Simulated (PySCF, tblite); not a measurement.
# C6H8ClGeN: geometry, infrared bands and NMR shifts

What infrared bands and NMR shifts should C6H8ClGeN (`Cl[CH2][GeH2][c]1ccccn1`) show?

The runs use tblite 0.8.0 and PySCF 2.14.0, with density-fitted response routines of our own; the level of theory stands in each step. All values are computed, except where a source is named. Atoms are numbered from 0 throughout.

## Step 1: Starting geometry

17 atoms, charge 0, multiplicity 1; geometry from: force field or distance geometry start.

Bonds of the start (Å): Cl0–C1 1.78, C1–Ge2 1.94, Ge2–C3 1.91, C3–C4 1.39, C4–C5 1.39, C5–C6 1.40, C6–C7 1.39, C7–N8 1.36, N8–C3 1.37, C1–H9 1.10, C1–H10 1.12, Ge2–H11 1.55, Ge2–H12 1.55, C4–H13 1.08, C5–H14 1.09, C6–H15 1.08, C7–H16 1.08.

## Step 2: Relaxing the molecule with GFN2-xTB

What the job is given:

```
{"job": {"kind": "relax", "xc": "GFN2-xTB", "basis": "xTB"}, "charge": 0, "multiplicity": 1}
Cl    -2.604000     1.181600     1.581100
C     -2.877400    -0.215400     0.513100
Ge    -1.700500    -0.091300    -1.026500
C      0.120000    -0.102300    -0.464200
C      0.766500     1.080100    -0.104400
C      2.084200     1.034700     0.334500
C      2.743900    -0.190700     0.441400
C      2.065600    -1.358800     0.107900
N      0.777400    -1.300800    -0.330300
H     -3.934800    -0.242300     0.194800
H     -2.643400    -1.153000     1.077400
H     -1.972600    -1.294800    -1.968900
H     -2.007700     1.235400    -1.774400
H      0.258700     2.031100    -0.192900
H      2.601000     1.958000     0.605400
H      3.764300    -0.239100     0.805500
H      2.551700    -2.320300     0.190700
```

Started as:

```bash
$ OMP_NUM_THREADS=1 python probes_run.py task.json out
```

The driver reads the jobs from task.json and runs them one after another.

**Question.** This job is followed by: GFN2-xTB harmonic vibrations, gas phase; GIAO PBE0/pcSseg-1 NMR shielding, non-relativistic, gas phase. Predict these results of the whole session: strongest single infrared mode (GFN2-xTB); zero-point energy (GFN2-xTB); ¹³C shifts against TMS (PBE0/pcSseg-1); ¹H shifts against TMS (PBE0/pcSseg-1, means over atoms taken as alike); ³⁵Cl shifts against HCl (PBE0/pcSseg-1); ⁷³Ge shifts against GeMe4 (PBE0/pcSseg-1); ¹⁵N shifts against NH3 (PBE0/pcSseg-1).

**Answer**, as computed:

| quantity | value |
| --- | --- |
| strongest single infrared mode (GFN2-xTB) | 2036 cm⁻¹, 450 km/mol |
| zero-point energy (GFN2-xTB) | 73.6 kcal/mol |
| ¹³C shifts against TMS (PBE0/pcSseg-1) | 168.8, 155.7, 139.8, 137.7, 128.5, 32.7 ppm |
| ¹H shifts against TMS (PBE0/pcSseg-1, means over atoms taken as alike) | 9.04, 7.95, 7.90, 7.39, 4.71, 3.27 ppm |
| ³⁵Cl shifts against HCl (PBE0/pcSseg-1) | 23 ppm |
| ⁷³Ge shifts against GeMe4 (PBE0/pcSseg-1) | -140 ppm |
| ¹⁵N shifts against NH3 (PBE0/pcSseg-1) | 379.7 ppm |

In words: The optimisation took 48 steps and gained 0.287 eV; among the close pairs (by a distance rule), Ge2–H11 changed most, from 1.553 to 1.499 Å. All 45 modes are real, so the xTB geometry is a minimum. The strongest single mode, at 2036 cm⁻¹, moves mainly H11. Unscaled tight-binding wavenumbers are off by several per cent, some by more. Its intensities can rank the bands wrongly. At PBE0/pcSseg-1: The largest span, 732 ppm, is at N8, where the paramagnetic term is -444 ppm. NICS(1)zz of -28 ppm above the planar ring from C3 marks a diatropic (aromatic) ring current. Spin-orbit coupling is left out, which matters for shieldings and couplings at and beside the heavy atoms.

Wall time with 17 atoms in the input: PBE0/pcSseg-1 NMR shielding in PySCF, 80 s, on one thread of Arm Neoverse N1. The hosts were shared, so the times are rough.
